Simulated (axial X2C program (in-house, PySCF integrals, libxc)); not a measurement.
# A two-component session on RfSe: properties at the nuclei

Aim: properties at the nuclei of RfSe, with spin–orbit coupling in the Hamiltonian from the start.

Program: an in-house X2C program for linear molecules on PySCF integrals. Level of theory: two-component X2C with atomic mean-field terms, Rf dyall-cv3z, Se dyall-cv3z. These are calculated values, not measurements.

**1. The job**

Input file task.json:

```json
{"zs": [104, 34], "q": 0, "bas": ["dyall-cv3z", "dyall-cv3z"], "r0": 2.47, "levels": ["PBE0", "HF", "PBE", "PBE50", "TPSSh"], "nst": 2}
```

Keys: zs atomic numbers; q charge; bas basis sets; r0 starting distance in Å; levels methods (HF also brings MP2); nst determinants followed.

Run with:

```sh
python soeom.py task.json out
```

Nuclei are Gaussian, cores are contracted, and the Gaunt term is on.

**2. Expectation values, lowest determinant**

R = 2.353 Å. State: Ω = 0 (closed shell).

Output of the PBE0 run:

```text
two-component X2C + atomic mean field  PBE0
basis functions 324  fitting functions 1552  grid points 5799
iter        total energy     max residual
   1     -41068.614277771     7.08e-05
   2     -41068.614277771     4.66e-06
converged
one-electron -57108.68865012  Coulomb 16000.29581691  exact exchange -173.40239199  xc functional -533.60244045  nuclear repulsion 795.22763188  atomic mean-field constant -48.44424400
```

The highest occupied spinor is 41% Rf s, 32% Rf d, 17% Se p.

| level | qzz Rf (a.u.) | qzz Se (a.u.) | μ (D) |
| --- | --- | --- | --- |
| PBE0 | -12.72 | -1.44 | -5.07 |
| HF | -16.51 | -1.69 | -6.14 |
| PBE | -11.94 | -1.40 | -4.57 |
| PBE50 | -13.69 | -1.47 | -5.51 |
| TPSSh | -12.50 | -1.39 | -4.95 |

Eeff is the effective electric field on the electron dipole moment in this Ω state and Ws the scalar–pseudoscalar constant (defined with the proton number Z and per Ω); A∥ is the parallel hyperfine constant, which follows by multiplying with the nuclear g factor gI = μI/(I μN); qzz is the electric field gradient, eQq0 = 234.96 MHz × Q/barn × qzz; μ is positive if Se is the positive end. The operators were transformed with the bare-nucleus X2C matrices.

**3. Expectation values, a higher determinant**

R = 2.353 Å. State: Ω = 1 (excess of +ω over −ω: ω = -1/2, ω = 3/2), 1.03 eV above the lowest in the PBE0 search for states (made at or near this distance, with looser thresholds).

Output of the PBE0 run:

```text
two-component X2C + atomic mean field  PBE0
basis functions 324  fitting functions 1552  grid points 5799
iter        total energy     max residual
   1     -41068.576557123     6.18e-05
   2     -41068.576557124     4.52e-06
converged
one-electron -57112.79444161  Coulomb 16004.51356389  exact exchange -173.42353056  xc functional -533.65553673  nuclear repulsion 795.22763188  atomic mean-field constant -48.44424400
```

The highest occupied spinor is 97% Rf d.

```csv
level,Eeff magnitude (GV/cm),Ws magnitude Rf (kHz),A∥/gI Rf (MHz),qzz Rf (a.u.),A∥/gI Se (MHz),qzz Se (a.u.),μ (D)
PBE0,247,488,-10800,-3.01,-173,0.53,-5.69
HF,364,726,-13400,-5.31,-176,-0.33,-7.57
PBE,216,426,-9630,-2.82,-174,0.69,-4.95
PBE50,284,563,-12000,-3.48,-172,0.31,-6.43
TPSSh,227,447,-10700,-2.83,-167,0.57,-5.53
```

**4. Outcome**

| quantity | value |
| --- | --- |
| lowest determinant | Ω = 0 (closed shell) |
| qzz Rf (a.u.), PBE0 | -12.72 |
| qzz Se (a.u.), PBE0 | -1.44 |
| μ (D), PBE0 | -5.07 |
| higher determinant | Ω = 1 (excess of +ω over −ω: ω = -1/2, ω = 3/2) |
| Eeff magnitude (GV/cm), PBE0, higher determinant | 247 |
| Ws magnitude Rf (kHz), PBE0, higher determinant | 488 |
| A∥/gI Rf (MHz), PBE0, higher determinant | -10800 |
| qzz Rf (a.u.), PBE0, higher determinant | -3.01 |

**Reading.** The expectation values come from single determinants, which for open shells can mix terms of unlike spin or miss the lowest Ω, so a determinant need not be a state. Eeff is the effective electric field on the electron dipole moment in this Ω state and Ws the scalar–pseudoscalar constant (defined with the proton number Z and per Ω); A∥ is the parallel hyperfine constant, which follows by multiplying with the nuclear g factor gI = μI/(I μN); qzz is the electric field gradient, eQq0 = 234.96 MHz × Q/barn × qzz; μ is positive if Se is the positive end. The operators were transformed with the bare-nucleus X2C matrices.

Timing: of two timed runs behind this (inputs of 2 atoms), the shorter needed 18 s of wall time and the longer 32 s, on one thread of Arm Neoverse N1. The hosts were shared with other jobs, which can slow a run.
